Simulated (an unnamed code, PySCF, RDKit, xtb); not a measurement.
# Isomers of C2HF3Hf, a sample narrowed down

A sample of isomers of C2HF3Hf is drawn. Aim: find which of them has the lowest free energy at 298.15 K, then its properties. The sample is small against all isomers, and the most stable one of this formula need not be in it. One structure proposed beforehand is put among the starts (marked given), to see whether the search confirms or beats it.

Plan: many cheap relaxations first (GFN2-xTB), then density-functional screening, relaxation at PBE0-D4/def2-SVP, vibrations and a final energy. The numbers are computed, not measured.

1 further run of the same task is left out (set aside as unsound or not needed).

## Step 1: Drawing up candidates

Isomers were drawn by moving bonds and hydrogen atoms under normal valences; this is a sample, not all of them. O–O, O–halogen and N–halogen bonds and N–N–N chains are not drawn. That gives 1 candidate.

```
label                  SMILES     spin
 c352  C#[C][Hf]([F])([F])[F]  singlet
```

Candidates are built by distance geometry, with a force field where one applies, in up to four conformers (letters a to d). 6 more come from a given structure, shaken or with two atoms exchanged.

## Step 2: Search with GFN2-xTB

All 9 starts are relaxed the same way. One of them, c654 (given structure shaken), in full:

The input, start.xyz:

```xyz
7
c654
C      1.341356    -1.134547     0.828897
C      0.977722    -0.779352     0.546345
F     -2.192498    -1.285598    -1.100433
F     -0.992979     1.250583    -2.425546
F     -1.676976     1.677788     0.562167
Hf    -1.340408     0.518395    -0.256591
H      2.520355    -0.842618     1.178200
```

Started as:

```bash
$ xtb start.xyz --gfn 2 --opt
```

What it wrote, cut to the lines that bear on the results:

```text
* xtb version 6.7.1
[...]
          :  # basis functions                  31          :
[...]
          :  # electrons                        34          :
[...]
          :  Hamiltonian                  GFN2-xTB          :
[...]
          :  net charge                          0          :
          :  unpaired electrons                  0          :
[...]
   *** convergence criteria satisfied after 63 iterations ***
[...]
   *** GEOMETRY OPTIMIZATION CONVERGED AFTER 30 ITERATIONS ***
[...]
   *** convergence criteria satisfied after 3 iterations ***
[...]
         ::                     SUMMARY                     ::
         :::::::::::::::::::::::::::::::::::::::::::::::::::::
         :: total energy             -20.670705407463 Eh    ::
         :: gradient norm              0.000607498908 Eh/a0 ::
         :: HOMO-LUMO gap              4.942213230017 eV    ::
         ::.................................................::
         :: SCC energy               -20.823855028924 Eh    ::
         :: -> isotropic ES            0.011025288218 Eh    ::
         :: -> anisotropic ES         -0.007565383336 Eh    ::
         :: -> anisotropic XC          0.003430571894 Eh    ::
         :: -> dispersion             -0.003000373132 Eh    ::
         :: repulsion energy           0.153149621462 Eh    ::
         :: add. restraining           0.000000000000 Eh    ::
         :: total charge              -0.000000000000 e     ::
         :::::::::::::::::::::::::::::::::::::::::::::::::::::
[...]
        17        2.0000           -0.4676240             -12.7247 (HOMO)
        18                         -0.2860010              -7.7825 (LUMO)
[...]
     #   Z          covCN         q      C6AA      α(0)
     1   6          1.924    -0.041    32.194     9.163
     2   6          1.784    -0.137    35.102     9.577
     3   9          0.638    -0.399    13.535     4.341
     4   9          0.638    -0.399    13.535     4.341
     5   9          0.638    -0.399    13.535     4.341
     6  72          2.731     1.258   127.934    24.444
     7   1          0.927     0.116     1.646     2.006
[...]
     #   Z sym  total        # sym  WBO       # sym  WBO       # sym  WBO
 ---------------------------------------------------------------------------
     1   6      3.969 --     2      2.898     7      0.950
     2   6      3.962 --     1      2.898     6      0.862
     3   9      1.027 --     6      0.847
     4   9      1.027 --     6      0.847
     5   9      1.027 --     6      0.847
     6  72      3.517 --     2      0.862     3      0.847     5      0.847
                             4      0.847
     7   1      0.982 --     1      0.950
 ---------------------------------------------------------------------------
[...]
molecular dipole:
                 x           y           z       tot (Debye)
 q only:        1.616      -0.679       0.794
   full:        1.309      -0.551       0.642       3.962
molecular quadrupole (traceless):
[...]
          | TOTAL ENERGY              -20.670705407463 Eh   |
          | GRADIENT NORM               0.000607498908 Eh/α |
          | HOMO-LUMO GAP               4.942213230017 eV   |
           -------------------------------------------------
[...]
```

## Step 3: The minima found

9 of the 9 relaxations converged; 6 ended on a minimum already found. 3 distinct structures remain:

```
label    start                SMILES after     spin  energy (kcal/mol)           note
 c654  altered      C#[C][Hf]([F])([F])[F]  singlet                0.0               
 c489  altered     [CH][C][F].[F][Hf][F] ‡  singlet              103.3  loosely bound
 c991  altered  [CH][C][Hf]([F])([F])[F] ‡  triplet              104.4
```

‡ marks the bonded skeleton alone, with all bonds drawn single: no Lewis structure was assigned that passes a check against the bond lengths.

GFN2-xTB has no spin polarisation, so it can't rank spin states and is rough for open shells.

## Step 4: Screening with a density functional

A choice of the minima (the low ones first, few conformers of a pattern, up to a cap) and the lowest that fell apart get a single point at r2SCAN-D4/def2-SVP on the tight-binding geometry. The lowest singlets are also tried as triplets at the same geometry (label ending in t). The first, c654:

The input, input.yaml:

```yaml
crystal:
  periodic: [false, false, false]
  atoms:
    - {symbol: C, position_ang: [1.724978, -0.891923, 0.851997]}
    - {symbol: C, position_ang: [0.711238, -0.465744, 0.349509]}
    - {symbol: F, position_ang: [-2.401862, -0.987816, -0.918870]}
    - {symbol: F, position_ang: [-0.878019, 1.166435, -2.178483]}
    - {symbol: F, position_ang: [-2.023622, 1.549279, 0.485197]}
    - {symbol: Hf, position_ang: [-1.107881, 0.298451, -0.546928]}
    - {symbol: H, position_ang: [2.611740, -1.264030, 1.290616]}
basis:
  gaussian: {orbitals: def2-SVP}
scf: {lower_state_search: "off"}
output: {orbitals: {seedname: orbitals}}
hamiltonian: {xc: r2scan, dispersion: d4}
```

Started as:

```bash
$ dft run input.yaml --threads 2 --pin off --max-ram 5220MiB --events-out events.jsonl --progress --plain --runs-dir runs
```

What it wrote, cut to the lines that bear on the results:

```text
Warning: RAYON_NUM_THREADS=2 ignored (pool sized by the plan → 2); use --threads N
Functional definition: r2SCAN
  name "r2SCAN"
[...]
1132 factors; their error is unknown
[...]
mean field -11540.74037497 eV, -424.1143861852 hartree, gradient 9.3e-6 eV, S^2 0.000000; 0 other end points of the search recorded, 0 dependent functions left out
reference -11540.74040111 eV, -424.1143871459 hartree; 26, 26 occupied and 81, 81 virtual orbitals, 1132 factors
Total energy: -11540.77148939 eV, -424.1155296194 hartree
Checks for a lower state left out: stability, starts, cluster_reference, orbital_swaps, neighbouring_geometries, increment
```

Wall time 2.2 s (2 threads of Arm Neoverse V2, shared host).

Relative energies in kcal/mol, each column from its lowest structure that stays in one piece:

```
label                      SMILES     spin  GFN2-xTB  r2SCAN-D4/def2-SVP
 c654      C#[C][Hf]([F])([F])[F]  singlet       0.0                 0.0
 c991  [CH][C][Hf]([F])([F])[F] ‡  triplet     104.4                92.4
c654t      C#[C][Hf]([F])([F])[F]  triplet         –               106.3
c489t     [CH][C][F].[F][Hf][F] ‡  triplet         –               215.5
 c489     [CH][C][F].[F][Hf][F] ‡  singlet     103.3               224.4
```

‡ marks the bonded skeleton alone, with all bonds drawn single: no Lewis structure was assigned that passes a check against the bond lengths.

## Step 5: Third filter: density-functional geometries

3 candidates are relaxed at PBE0-D4/def2-SVP (chosen among the lowest in one piece, with other spins of them). The first, c654:

Edit input.yaml of step 4 so:

```diff
@@ -1 +1,4 @@
+basis:
+  gaussian:
+    orbitals: def2-SVP
 crystal:
@@ -10,6 +13,8 @@
     - {symbol: H, position_ang: [2.611740, -1.264030, 1.290616]}
-basis:
-  gaussian: {orbitals: def2-SVP}
-scf: {lower_state_search: "off"}
-output: {orbitals: {seedname: orbitals}}
-hamiltonian: {xc: r2scan, dispersion: d4}
+hamiltonian:
+  xc: {name: PBE0}
+  dispersion: d4
+scf:
+  lower_state_search: off
+relax:
+  f_tol: 0.003
```

Started as:

```bash
$ dft run input.yaml --threads 2 --pin off --max-ram 5220MiB --events-out events.jsonl --progress --plain --runs-dir runs
```

What it wrote, cut to the lines that bear on the results:

```text
Warning: RAYON_NUM_THREADS=2 ignored (pool sized by the plan → 2); use --threads N
[...]
Functional definition: PBE0
  name "PBE0"
[...]
1140 factors; integrals over basis functions are off by at most 3.1e-4 eV
[...]
mean field -11533.97427886 eV, -423.8657367397 hartree, gradient 5.7e-6 eV, S^2 0.000000; 0 other end points of the search recorded, 0 dependent functions left out
[...]
reference -11533.97433360 eV, -423.8657387512 hartree; 26, 26 occupied and 81, 81 virtual orbitals, 1140 factors
relax step   1: F+E_penalty+E_count = -11534.08226331 eV  Δ(F+E_penalty+E_count) = +0.000e0 eV  max|allowed force component| = 1.097e0 eV/Å  Δτ_max = 0.0000 Å  (16 SCF iters, accepted)
[...]
relax step   4: F+E_penalty+E_count = -11534.27337988 eV  Δ(F+E_penalty+E_count) = -6.053e-4 eV  max|allowed force component| = 5.026e-3 eV/Å  Δτ_max = 0.0082 Å  (23 SCF iters, accepted)
[...]
relax step   5: F+E_penalty+E_count = -11534.27338218 eV  Δ(F+E_penalty+E_count) = -2.309e-6 eV  max|allowed force component| = 1.775e-3 eV/Å  Δτ_max = 0.0008 Å  (15 SCF iters, accepted)
Total energy: -11534.27343768 eV, -423.8767306235 hartree
Atom 0 at     1.672375    -0.869737     0.825399 Å, force     0.000960     0.000613    -0.001023 eV/Å
Atom 1 at     0.644295    -0.437637     0.317272 Å, force    -0.000991    -0.000235     0.000763 eV/Å
Atom 2 at    -2.368277    -1.124779    -0.884416 Å, force    -0.000523    -0.000248    -0.000202 eV/Å
Atom 3 at    -0.740803     1.173612    -2.227536 Å, force    -0.000142     0.000200    -0.000312 eV/Å
Atom 4 at    -1.966772     1.583440     0.612101 Å, force    -0.000434     0.000376     0.000077 eV/Å
Atom 5 at    -1.180828     0.329202    -0.581598 Å, force     0.001775    -0.000525     0.000531 eV/Å
Atom 6 at     2.576582    -1.249450     1.271815 Å, force    -0.000645    -0.000182     0.000166 eV/Å
Dipole moment:     0.290467    -0.122172     0.143450 e Å
Checks for a lower state left out: stability, starts, cluster_reference, orbital_swaps, neighbouring_geometries, increment
```

It took 12 s on 2 threads of Arm Neoverse V2, shared host.

Energy change by step (eV): 0.0000, -0.1714, -0.1905, -0.1911, -0.1911.

After the run. Bond lengths: C1–C2 1.226 Å, C2–Hf6 2.174 Å, F3–Hf6 1.902 Å, F4–Hf6 1.902 Å, F5–Hf6 1.902 Å, C1–H7 1.078 Å. Angles: C1–C2–Hf6 179.9°, C2–Hf6–F3 108.7°, C2–Hf6–F4 108.7°, C2–Hf6–F5 108.7°, F3–Hf6–F4 110.3°, F3–Hf6–F5 110.3°, F4–Hf6–F5 110.3°, C2–C1–H7 180.0°.

## Step 6: After refinement

```
label     spin  r2SCAN-D4/def2-SVP (kcal/mol)  PBE0-D4/def2-SVP, relaxed (kcal/mol)     time                  note
 c654  singlet                            0.0                                   0.0     12 s                      
c654t  triplet                          106.3                                  82.5  8.1 min  same minimum as c991
 c991  triplet                           92.4                                  82.5     83 s
```

c654: Bond lengths: C1–C2 1.226 Å, C2–Hf6 2.174 Å, F3–Hf6 1.902 Å, F4–Hf6 1.902 Å, F5–Hf6 1.902 Å, C1–H7 1.078 Å. Angles: C1–C2–Hf6 179.9°, C2–Hf6–F3 108.7°, C2–Hf6–F4 108.7°, C2–Hf6–F5 108.7°, F3–Hf6–F4 110.3°, F3–Hf6–F5 110.3°, F4–Hf6–F5 110.3°, C2–C1–H7 180.0°.

c654t: Bond lengths: C1–C2 1.339 Å, C2–Hf6 2.162 Å, F3–Hf6 1.908 Å, F4–Hf6 1.910 Å, F5–Hf6 1.908 Å, C1–H7 1.104 Å. Angles: C1–C2–Hf6 168.7°, C2–Hf6–F3 107.1°, C2–Hf6–F4 109.9°, C2–Hf6–F5 107.1°, F3–Hf6–F4 109.6°, F3–Hf6–F5 113.5°, F4–Hf6–F5 109.5°, C2–C1–H7 129.1°.

c991: Bond lengths: C1–C2 1.339 Å, C2–Hf6 2.162 Å, F3–Hf6 1.908 Å, F4–Hf6 1.908 Å, F5–Hf6 1.910 Å, C1–H7 1.104 Å. Angles: C1–C2–Hf6 168.7°, C2–Hf6–F3 107.1°, C2–Hf6–F4 107.1°, C2–Hf6–F5 109.9°, F3–Hf6–F4 113.5°, F3–Hf6–F5 109.6°, F4–Hf6–F5 109.5°, C2–C1–H7 129.1°.

## Step 7: Are they minima? Harmonic frequencies

The lowest few in one piece go on as finalists. Harmonic vibrations at PBE0-D4/def2-SVP test each finalist and give the zero-point energy and the thermal terms. The first, c654:

The input, input.yaml:

```yaml
crystal:
  periodic: [false, false, false]
  atoms:
    - {symbol: C, position_ang: [1.672375, -0.869737, 0.825399]}
    - {symbol: C, position_ang: [0.644295, -0.437637, 0.317272]}
    - {symbol: F, position_ang: [-2.368277, -1.124779, -0.884416]}
    - {symbol: F, position_ang: [-0.740803, 1.173612, -2.227536]}
    - {symbol: F, position_ang: [-1.966772, 1.583440, 0.612101]}
    - {symbol: Hf, position_ang: [-1.180828, 0.329202, -0.581598]}
    - {symbol: H, position_ang: [2.576582, -1.249450, 1.271815]}
basis:
  gaussian:
    orbitals: def2-SVP
hamiltonian:
  xc: pbe0
  dispersion: d4
scf:
  lower_state_search: off
phonons: {}
```

Started as:

```bash
$ dft run input.yaml --threads 2 --pin off --max-ram 5220MiB --events-out events.jsonl --progress --plain --runs-dir runs
```

What it wrote, cut to the lines that bear on the results:

```text
Warning: RAYON_NUM_THREADS=2 ignored (pool sized by the plan → 2); use --threads N
Functional definition: PBE0
  name "PBE0"
[...]
1140 factors; integrals over basis functions are off by at most 3.5e-4 eV
[...]
mean field -11534.16563118 eV, -423.8727688077 hartree, gradient 2.9e-6 eV, S^2 0.000000; 0 other end points of the search recorded, 0 dependent functions left out
[...]
reference -11534.16568668 eV, -423.8727708472 hartree; 26, 26 occupied and 81, 81 virtual orbitals, 1140 factors
[...]
1140 factors; integrals over basis functions are off by at most 3.5e-4 eV
mean field -11534.16533508 eV, -423.8727579263 hartree, gradient 1.5e-6 eV, S^2 0.000000; 0 other end points of the search recorded, 0 dependent functions left out
[...]
reference -11534.16539058 eV, -423.8727599656 hartree; 26, 26 occupied and 81, 81 virtual orbitals, 1140 factors
[...]
Total energy: -11534.27343763 eV, -423.8767306216 hartree
Atom 0 at     1.672375    -0.869737     0.825399 Å, force     0.000905     0.000637    -0.001048 eV/Å
Atom 1 at     0.644295    -0.437637     0.317272 Å, force    -0.000944    -0.000256     0.000792 eV/Å
Atom 2 at    -2.368277    -1.124779    -0.884416 Å, force    -0.000516    -0.000243    -0.000199 eV/Å
Atom 3 at    -0.740803     1.173612    -2.227536 Å, force    -0.000153     0.000199    -0.000296 eV/Å
Atom 4 at    -1.966772     1.583440     0.612101 Å, force    -0.000434     0.000389     0.000090 eV/Å
Atom 5 at    -1.180828     0.329202    -0.581598 Å, force     0.001779    -0.000539     0.000488 eV/Å
Atom 6 at     2.576582    -1.249450     1.271815 Å, force    -0.000637    -0.000186     0.000172 eV/Å
Dipole moment:     0.290468    -0.122173     0.143450 e Å
Vibrations: 83.14 83.30 153.53 156.50 156.53 217.89 217.95 441.73 678.43 678.44 680.94 757.45 757.49 2097.63 3457.95 cm⁻¹, zero-point energy 0.658287 eV
Checks for a lower state left out: stability, starts, cluster_reference, orbital_swaps, neighbouring_geometries, increment
```

Wall time 92 s (2 threads of Arm Neoverse V2, shared host).

## Step 8: Thermal terms of the finalists

At 298.15 K and 1 atm, ideal gas, rigid rotor and harmonic oscillator:

```
label                      SMILES     spin  point group  lowest mode (cm⁻¹)  zero-point (kcal/mol)  G − E (kcal/mol)
 c654      C#[C][Hf]([F])([F])[F]  singlet          C3v                  83                   15.2              -6.1
 c991  [CH][C][Hf]([F])([F])[F] ‡  triplet           Cs                  77                   13.4              -9.6
```

‡ marks the bonded skeleton alone, with all bonds drawn single: no Lewis structure was assigned that passes a check against the bond lengths.

## Step 9: The final energy

Each finalist gets a single point at CCSD(T)/def2-SVP.

c654, CCSD(T)/def2-SVP:

Edit input.yaml of step 7 so:

```diff
@@ -1 +1,4 @@
+basis:
+  gaussian:
+    orbitals: def2-SVP
 crystal:
@@ -10,10 +13,5 @@
     - {symbol: H, position_ang: [2.576582, -1.249450, 1.271815]}
-basis:
-  gaussian:
-    orbitals: def2-SVP
-hamiltonian:
-  xc: pbe0
-  dispersion: d4
-scf:
-  lower_state_search: off
-phonons: {}
+total_charge: 0
+correlation:
+  method: ccsd_t
+  frozen_orbitals: {Hf: 0, C: 1, F: 1, H: 0}
```

Started as:

```bash
$ dft run input.yaml --threads 2 --pin off --max-ram 5220MiB --events-out events.jsonl --progress --plain --runs-dir runs
```

What it wrote, cut to the lines that bear on the results:

```text
Warning: RAYON_NUM_THREADS=2 ignored (pool sized by the plan → 2); use --threads N
Functional definition: HF
  name "HF"
[...]
1045 factors; integrals over basis functions are off by at most 1.1e-3 eV
[...]
mean field -11483.64448691 eV, -422.0161510001 hartree, gradient 1.4e-6 eV, S^2 0.000000; 0 other end points of the search recorded, 0 dependent functions left out
5 core orbitals not correlated: weight in the atoms' cores, before any rotation towards them, 1.000 or more for the frozen orbitals, at most 0.000 for the correlated occupied ones
reference -11483.64448691 eV, -422.0161510001 hartree; 21, 21 occupied and 81, 81 virtual orbitals, 1045 factors
second order -27.98213436 eV of doubles, -0.00000000 eV of singles
cycle   1  -27.18578559 eV  change    8.0e-1 eV  update   1.7e-1
[...]
cycle  10  -28.17579329 eV  change   -4.5e-5 eV  update   1.1e-5
perturbative correction -0.83474608 eV, -0.0306763526 hartree
Total energy: -11512.65502628 eV, -423.0822686580 hartree
```

It took 23 s on 2 threads of Arm Neoverse V2, shared host; peak memory 0.62 GiB.

## Step 10: c654 at MP2/def2-TZVPP

Edit input.yaml of step 9 so:

```diff
@@ -1,4 +1 @@
-basis:
-  gaussian:
-    orbitals: def2-SVP
 crystal:
@@ -13,5 +10,7 @@
     - {symbol: H, position_ang: [2.576582, -1.249450, 1.271815]}
-total_charge: 0
+basis:
+  gaussian:
+    orbitals: def2-TZVPP
 correlation:
-  method: ccsd_t
+  method: mp2
   frozen_orbitals: {Hf: 0, C: 1, F: 1, H: 0}
```

Started as:

```bash
$ dft run input.yaml --threads 2 --pin off --max-ram 5220MiB --events-out events.jsonl --progress --plain --runs-dir runs
```

What it wrote:

```text
Warning: RAYON_NUM_THREADS=2 ignored (pool sized by the plan → 2); use --threads N
Functional definition: HF
  name "HF"
  exchange = exact_x
  correlation = 0
1453 factors; integrals over basis functions are off by at most 9.0e-4 eV
mean field evaluation 1: about -11490.2280 eV, gradient 6.0e1 eV
mean field evaluation 2: about -11490.4550 eV, gradient 6.0e1 eV
mean field evaluation 4: about -11496.8878 eV, gradient 3.6e0 eV
mean field evaluation 8: about -11496.9639 eV, gradient 5.4e-1 eV
mean field evaluation 16: about -11496.9648 eV, gradient 1.4e-6 eV
mean field -11496.96479292 eV, -422.5056632173 hartree, gradient 1.4e-6 eV, S^2 0.000000; 0 other end points of the search recorded, 0 dependent functions left out
5 core orbitals not correlated: weight in the atoms' cores, before any rotation towards them, 1.000 or more for the frozen orbitals, at most 0.000 for the correlated occupied ones
reference -11496.96479292 eV, -422.5056632173 hartree; 21, 21 occupied and 199, 199 virtual orbitals, 1453 factors
second order -37.12488653 eV of doubles, -0.00000000 eV of singles
Total energy: -11534.08967946 eV, -423.8699776333 hartree
```

Run time: 5.4 s. Hardware: 2 threads of Arm Neoverse V2, shared host.

## Step 11: c991 at CCSD(T)/def2-SVP

The input, input.yaml:

```yaml
crystal:
  periodic: [false, false, false]
  atoms:
    - {symbol: C, position_ang: [1.997697, -1.314914, 0.629480]}
    - {symbol: C, position_ang: [0.949866, -0.765783, 0.002296]}
    - {symbol: F, position_ang: [-2.132920, -0.970126, -1.093721]}
    - {symbol: F, position_ang: [-0.277070, 1.416880, -2.113296]}
    - {symbol: F, position_ang: [-1.442890, 1.426556, 0.778799]}
    - {symbol: Hf, position_ang: [-0.803951, 0.322093, -0.642301]}
    - {symbol: H, position_ang: [2.351127, -1.156152, 1.662784]}
basis:
  gaussian:
    orbitals: def2-SVP
magnetization:
  spin_polarized: true
  initial_magnetization: 2
correlation:
  method: ccsd_t
  frozen_orbitals: {Hf: 0, C: 1, F: 1, H: 0}
scf:
  omitted_lower_state_checks: [cluster_reference]
```

Started as:

```bash
$ dft run input.yaml --threads 2 --pin off --max-ram 5220MiB --events-out events.jsonl --progress --plain --runs-dir runs
```

What it wrote, cut to the lines that bear on the results:

```text
Warning: RAYON_NUM_THREADS=2 ignored (pool sized by the plan → 2); use --threads N
Functional definition: HF
  name "HF"
[...]
1047 factors; integrals over basis functions are off by at most 7.7e-4 eV
[...]
mean field -11480.85486319 eV, -421.9136342193 hartree, gradient 2.3e-6 eV, S^2 2.169081; 8 other end points of the search recorded, 0 dependent functions left out
5 core orbitals not correlated: weight in the atoms' cores, before any rotation towards them, 1.000 or more for the frozen orbitals, at most 0.000 for the correlated occupied ones
reference -11480.85486319 eV, -421.9136342193 hartree; 22, 20 occupied and 80, 82 virtual orbitals, 1047 factors
second order -26.36085070 eV of doubles, -0.00000000 eV of singles
cycle   1  -26.08401903 eV  change    2.8e-1 eV  update   1.7e-1
[...]
cycle  15  -27.22683272 eV  change    6.4e-6 eV  update   2.8e-5
perturbative correction -0.76962136 eV, -0.0282830632 hartree
Total energy: -11508.85131727 eV, -422.9424849300 hartree
Checks for a lower state left out: cluster_reference
```

It took 2 min on 2 threads of Arm Neoverse V2, shared host; peak memory 1.5 GiB.

(Continued in part 2 of 2.)
